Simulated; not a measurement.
# Shell filling in a parabolic well with ω = 0.248 hartree*, with a point charge of +1 at the centre, N = 7 to 13

Aim: add electrons one at a time to a parabolic well with ω = 0.248 hartree*, with a point charge of +1 at the centre, try the lowest free levels for each, keep the configuration of least energy, and see where shells close.

The numbers are computed with a radial solver (version 2): non-relativistic spin-polarised Kohn-Sham, PBE, spherically averaged shells.

### Step 1. What is given

* well: a parabolic well with ω = 0.248 hartree*, with a point charge of +1 at the centre
* functional: PBE
* levels: named by radial order: 1s, 1p, 1d, 2s, 1f and so on
* units: effective atomic units, hartree* and bohr*
* configuration carried in: 1s2 1p(up 3, down 1) (N = 6, energy 4.670909)

The runs follow, count by count.

### Step 2. N = 7

Trying: add 1p down. Settings:

```ini
kind = parabolic
xc = PBE
omega = 0.248  # hartree
z = 1  # e
electrons = 7
background = 0  # e
configuration = 1s2 1p(up 3, down 2)
```

Started as:

```bash
> python run_model.py task.json out
```

task.json names the series; the program runs every candidate in turn, and a move starts from the lowest state found so far. In the records, mag is the spin moment and err the last SCF error; their hartree and bohr are effective units.

Main fields of the result record, rounded:

```text
{
  "status": "converged",
  "energy_total [hartree]": 6.46551735,
  "energy_kinetic [hartree]": 1.600504,
  "energy_external [hartree]": -0.2671834,
  "energy_hartree [hartree]": 6.687783,
  "energy_xc [hartree]": -1.555586,
  "energy_background [hartree]": 0.0,
  "orbitals [level, occupation, hartree, mean radius in bohr]": [
    ["1s up", 1, 1.64246, 2.1037],
    ["1p up", 3, 1.87371, 3.76537],
    ["1s down", 1, 1.64856, 2.03609],
    ["1p down", 2, 1.89007, 3.76639]
  ],
  "r2_mean [bohr^2]": 12.68247,
  "mag [bohr magneton]": 1,
  "err": 1.9e-09
}
```

Trying: add 2s up. Changed: configuration = 1s2 1p(up 3, down 1) 2s(up 1, down 0).

Result:

```text
{
  "status": "converged",
  "energy_total [hartree]": 6.50370904,
  "energy_kinetic [hartree]": 1.762032,
  "energy_external [hartree]": -0.3488812,
  "energy_hartree [hartree]": 6.690562,
  "energy_xc [hartree]": -1.600004,
  "energy_background [hartree]": 0.0,
  "orbitals [level, occupation, hartree, mean radius in bohr]": [
    ["1s up", 1, 1.63792, 2.17445],
    ["1p up", 3, 1.85716, 3.79366],
    ["2s up", 1, 1.92775, 3.55375],
    ["1s down", 1, 1.68078, 2.20408],
    ["1p down", 1, 1.90171, 3.74695]
  ],
  "r2_mean [bohr^2]": 12.9777,
  "mag [bohr magneton]": 3,
  "err": 1.5e-09
}
```

Trying: add 2s down. Changed: configuration = 1s2 1p(up 3, down 1) 2s(up 0, down 1).

Result:

```text
{
  "status": "converged",
  "energy_total [hartree]": 6.52358241,
  "energy_kinetic [hartree]": 1.754608,
  "energy_external [hartree]": -0.3265075,
  "energy_hartree [hartree]": 6.674158,
  "energy_xc [hartree]": -1.578676,
  "energy_background [hartree]": 0.0,
  "orbitals [level, occupation, hartree, mean radius in bohr]": [
    ["1s up", 1, 1.65871, 2.32562],
    ["1p up", 3, 1.86398, 3.74671],
    ["1s down", 1, 1.65042, 2.03815],
    ["1p down", 1, 1.88706, 3.82664],
    ["2s down", 1, 1.94229, 3.67315]
  ],
  "r2_mean [bohr^2]": 13.00412,
  "mag [bohr magneton]": 1,
  "err": 1e-09
}
```

Trying: move 1p down to 2s up: the same state as a run above.

Trying: move 1p down to 2s down: the same state as a run above.

Trying: move 1p up to 2s up. Changed: configuration = 1s2 1p(up 2, down 2) 2s(up 1, down 0).

Result:

```text
{
  "status": "converged",
  "energy_total [hartree]": 6.53031968,
  "energy_kinetic [hartree]": 1.754775,
  "energy_external [hartree]": -0.3293159,
  "energy_hartree [hartree]": 6.67569,
  "energy_xc [hartree]": -1.57083,
  "energy_background [hartree]": 0.0,
  "orbitals [level, occupation, hartree, mean radius in bohr]": [
    ["1s up", 1, 1.64232, 2.10697],
    ["1p up", 2, 1.86986, 3.80841],
    ["2s up", 1, 1.93275, 3.60978],
    ["1s down", 1, 1.66783, 2.27313],
    ["1p down", 2, 1.87941, 3.74935]
  ],
  "r2_mean [bohr^2]": 13.01816,
  "mag [bohr magneton]": 1,
  "err": 1.3e-09
}
```

| candidate | configuration | above the lowest (hartree*) |
| --- | --- | --- |
| add 1p down | 1s2 1p(up 3, down 2) | lowest |
| add 2s up | 1s2 1p(up 3, down 1) 2s(up 1, down 0) | 0.0382 |
| add 2s down | 1s2 1p(up 3, down 1) 2s(up 0, down 1) | 0.0581 |
| move 1p down to 2s up | 1s2 1p(up 3, down 1) 2s(up 1, down 0) | 0.0382 |
| move 1p down to 2s down | 1s2 1p(up 3, down 1) 2s(up 0, down 1) | 0.0581 |
| move 1p up to 2s up | 1s2 1p(up 2, down 2) 2s(up 1, down 0) | 0.0648 |

Lowest: 1s2 1p(up 3, down 2).

### Step 3. N = 8

Trying: add 1p down. Settings:

```ini
kind = parabolic
xc = PBE
omega = 0.248  # hartree
z = 1  # e
electrons = 8
background = 0  # e
configuration = 1s2 1p6
```

Main fields of the result record, rounded:

```text
{
  "status": "converged",
  "energy_total [hartree]": 8.45058561,
  "energy_kinetic [hartree]": 1.707468,
  "energy_external [hartree]": 0.2345467,
  "energy_hartree [hartree]": 8.267143,
  "energy_xc [hartree]": -1.758572,
  "energy_background [hartree]": 0.0,
  "orbitals [level, occupation, hartree, mean radius in bohr]": [
    ["1s up", 1, 1.85955, 2.1314],
    ["1p up", 3, 2.07953, 3.9025],
    ["1s down", 1, 1.85955, 2.1314],
    ["1p down", 3, 2.07953, 3.9025]
  ],
  "r2_mean [bohr^2]": 13.95842,
  "mag [bohr magneton]": 0,
  "err": 2e-09
}
```

Trying: add 2s up. Changed: configuration = 1s2 1p(up 3, down 2) 2s(up 1, down 0).

Result:

```text
{
  "status": "converged",
  "energy_total [hartree]": 8.49744759,
  "energy_kinetic [hartree]": 1.859647,
  "energy_external [hartree]": 0.163372,
  "energy_hartree [hartree]": 8.260527,
  "energy_xc [hartree]": -1.786098,
  "energy_background [hartree]": 0.0,
  "orbitals [level, occupation, hartree, mean radius in bohr]": [
    ["1s up", 1, 1.85487, 2.20143],
    ["1p up", 3, 2.06351, 3.93325],
    ["2s up", 1, 2.12333, 3.66258],
    ["1s down", 1, 1.888, 2.3374],
    ["1p down", 2, 2.08593, 3.88582]
  ],
  "r2_mean [bohr^2]": 14.22109,
  "mag [bohr magneton]": 2,
  "err": 1.5e-09
}
```

Trying: add 2s down. Changed: configuration = 1s2 1p(up 3, down 2) 2s(up 0, down 1).

Result:

```text
{
  "status": "converged",
  "energy_total [hartree]": 8.50557106,
  "energy_kinetic [hartree]": 1.857162,
  "energy_external [hartree]": 0.1727545,
  "energy_hartree [hartree]": 8.253425,
  "energy_xc [hartree]": -1.77777,
  "energy_background [hartree]": 0.0,
  "orbitals [level, occupation, hartree, mean radius in bohr]": [
    ["1s up", 1, 1.87859, 2.3933],
    ["1p up", 3, 2.07047, 3.88364],
    ["1s down", 1, 1.86024, 2.13529],
    ["1p down", 2, 2.07641, 3.94729],
    ["2s down", 1, 2.12968, 3.71797]
  ],
  "r2_mean [bohr^2]": 14.23133,
  "mag [bohr magneton]": 0,
  "err": 3.5e-10
}
```

Trying: move 1p up to 2s up. Changed: configuration = 1s2 1p(up 2, down 3) 2s(up 1, down 0).

Result:

```text
{
  "status": "converged",
  "energy_total [hartree]": 8.50557106,
  "energy_kinetic [hartree]": 1.857162,
  "energy_external [hartree]": 0.1727545,
  "energy_hartree [hartree]": 8.253425,
  "energy_xc [hartree]": -1.77777,
  "energy_background [hartree]": 0.0,
  "orbitals [level, occupation, hartree, mean radius in bohr]": [
    ["1s up", 1, 1.86024, 2.13529],
    ["1p up", 2, 2.07641, 3.94729],
    ["2s up", 1, 2.12968, 3.71797],
    ["1s down", 1, 1.87859, 2.3933],
    ["1p down", 3, 2.07047, 3.88364]
  ],
  "r2_mean [bohr^2]": 14.23133,
  "mag [bohr magneton]": 0,
  "err": 3.5e-10
}
```

Trying: move 1p down to 2s up: the same state as a run above.

Trying: move 1p down to 2s down: the same state as a run above.

| candidate | configuration | above the lowest (hartree*) |
| --- | --- | --- |
| add 1p down | 1s2 1p6 | lowest |
| add 2s up | 1s2 1p(up 3, down 2) 2s(up 1, down 0) | 0.0469 |
| add 2s down | 1s2 1p(up 3, down 2) 2s(up 0, down 1) | 0.0550 |
| move 1p up to 2s up | 1s2 1p(up 2, down 3) 2s(up 1, down 0) | 0.0550 |
| move 1p down to 2s up | 1s2 1p(up 3, down 2) 2s(up 1, down 0) | 0.0469 |
| move 1p down to 2s down | 1s2 1p(up 3, down 2) 2s(up 0, down 1) | 0.0550 |

The series goes on from 1s2 1p6.

From the same record, its empty bound levels (hartree) and its density (bohr, e/bohr³):

```text
empty: [["1d up", 2.2294], ["2s up", 2.1371], ["1f up", 2.3936], ["1d down", 2.2294], ["2s down", 2.1371], ["1f down", 2.3936]]
r: [0.1494, 0.525, 0.9005, 1.276, 1.652, 2.027, 2.403, 2.778, 3.154, 3.529, 3.905, 4.28, 4.656, 5.031, 5.407, 5.782, 6.158, 6.533, 6.909, 7.284]
n: [0.2653, 0.1291, 0.06876, 0.04167, 0.02927, 0.02346, 0.02041, 0.01835, 0.01637, 0.01413, 0.01157, 0.008891, 0.00633, 0.004153, 0.002501, 0.001392, 0.000717, 0.0003425, 0.0001507, 6.12e-05]
```

### Step 4. 9 electrons

Trying: add 2s up. Settings:

```ini
kind = parabolic
xc = PBE
omega = 0.248  # hartree
z = 1  # e
electrons = 9
background = 0  # e
configuration = 1s2 1p6 2s(up 1, down 0)
```

Main fields of the result record, rounded:

```text
{
  "status": "converged",
  "energy_total [hartree]": 10.6751332,
  "energy_kinetic [hartree]": 1.952414,
  "energy_external [hartree]": 0.7394741,
  "energy_hartree [hartree]": 9.970148,
  "energy_xc [hartree]": -1.986903,
  "energy_background [hartree]": 0.0,
  "orbitals [level, occupation, hartree, mean radius in bohr]": [
    ["1s up", 1, 2.06241, 2.22243],
    ["1p up", 3, 2.262, 4.06559],
    ["2s up", 1, 2.31276, 3.76863],
    ["1s down", 1, 2.0884, 2.45334],
    ["1p down", 3, 2.26898, 4.01457]
  ],
  "r2_mean [bohr^2]": 15.4004,
  "mag [bohr magneton]": 1,
  "err": 3.4e-10
}
```

Trying: add 1d up. Changed: configuration = 1s2 1p6 1d(up 1, down 0).

Result:

```text
{
  "status": "converged",
  "energy_total [hartree]": 10.763952,
  "energy_kinetic [hartree]": 1.932558,
  "energy_external [hartree]": 0.8998256,
  "energy_hartree [hartree]": 9.888454,
  "energy_xc [hartree]": -1.956885,
  "energy_background [hartree]": 0.0,
  "orbitals [level, occupation, hartree, mean radius in bohr]": [
    ["1s up", 1, 2.04998, 2.18427],
    ["1p up", 3, 2.25664, 4.0273],
    ["1d up", 1, 2.39742, 4.58344],
    ["1s down", 1, 2.04959, 2.11537],
    ["1p down", 3, 2.26834, 3.98084]
  ],
  "r2_mean [bohr^2]": 15.48481,
  "mag [bohr magneton]": 1,
  "err": 3.5e-10
}
```

| candidate | configuration | above the lowest (hartree*) |
| --- | --- | --- |
| add 2s up | 1s2 1p6 2s(up 1, down 0) | lowest |
| add 1d up | 1s2 1p6 1d(up 1, down 0) | 0.0888 |

Lowest: 1s2 1p6 2s(up 1, down 0).

### Step 5. 10 electrons

Trying: add 2s down. Settings:

```ini
kind = parabolic
xc = PBE
omega = 0.248  # hartree
z = 1  # e
electrons = 10
background = 0  # e
configuration = 1s2 1p6 2s2
```

Main fields of the result record, rounded:

```text
{
  "status": "converged",
  "energy_total [hartree]": 13.1071517,
  "energy_kinetic [hartree]": 2.175352,
  "energy_external [hartree]": 1.292173,
  "energy_hartree [hartree]": 11.84295,
  "energy_xc [hartree]": -2.203325,
  "energy_background [hartree]": 0.0,
  "orbitals [level, occupation, hartree, mean radius in bohr]": [
    ["1s up", 1, 2.28931, 2.64828],
    ["1p up", 3, 2.44626, 4.19135],
    ["2s up", 1, 2.52054, 3.67659],
    ["1s down", 1, 2.28931, 2.64828],
    ["1p down", 3, 2.44626, 4.19135],
    ["2s down", 1, 2.52054, 3.67659]
  ],
  "r2_mean [bohr^2]": 16.75951,
  "mag [bohr magneton]": 0,
  "err": 6.5e-10
}
```

Trying: add 1d up. Changed: configuration = 1s2 1p6 1d(up 1, down 0) 2s(up 1, down 0).

Result:

```text
{
  "status": "converged",
  "energy_total [hartree]": 13.1589327,
  "energy_kinetic [hartree]": 2.160695,
  "energy_external [hartree]": 1.46337,
  "energy_hartree [hartree]": 11.72811,
  "energy_xc [hartree]": -2.193245,
  "energy_background [hartree]": 0.0,
  "orbitals [level, occupation, hartree, mean radius in bohr]": [
    ["1s up", 1, 2.24724, 2.27084],
    ["1p up", 3, 2.43618, 4.17752],
    ["1d up", 1, 2.56713, 4.70615],
    ["2s up", 1, 2.48227, 3.83529],
    ["1s down", 1, 2.27413, 2.44923],
    ["1p down", 3, 2.45255, 4.0905]
  ],
  "r2_mean [bohr^2]": 16.79586,
  "mag [bohr magneton]": 2,
  "err": 1.3e-09
}
```

Trying: add 1d down. Changed: configuration = 1s2 1p6 1d(up 0, down 1) 2s(up 1, down 0).

Result:

```text
{
  "status": "converged",
  "energy_total [hartree]": 13.1679816,
  "energy_kinetic [hartree]": 2.158331,
  "energy_external [hartree]": 1.472548,
  "energy_hartree [hartree]": 11.72012,
  "energy_xc [hartree]": -2.183014,
  "energy_background [hartree]": 0.0,
  "orbitals [level, occupation, hartree, mean radius in bohr]": [
    ["1s up", 1, 2.24584, 2.19687],
    ["1p up", 3, 2.44538, 4.14097],
    ["2s up", 1, 2.48968, 3.87738],
    ["1s down", 1, 2.27072, 2.51375],
    ["1p down", 3, 2.44115, 4.13267],
    ["1d down", 1, 2.57497, 4.67958]
  ],
  "r2_mean [bohr^2]": 16.80515,
  "mag [bohr magneton]": 0,
  "err": 4.1e-10
}
```

| candidate | configuration | above the lowest (hartree*) |
| --- | --- | --- |
| add 2s down | 1s2 1p6 2s2 | lowest |
| add 1d up | 1s2 1p6 1d(up 1, down 0) 2s(up 1, down 0) | 0.0518 |
| add 1d down | 1s2 1p6 1d(up 0, down 1) 2s(up 1, down 0) | 0.0608 |

The series goes on from 1s2 1p6 2s2.

(Part 1 of 2 ends here.)
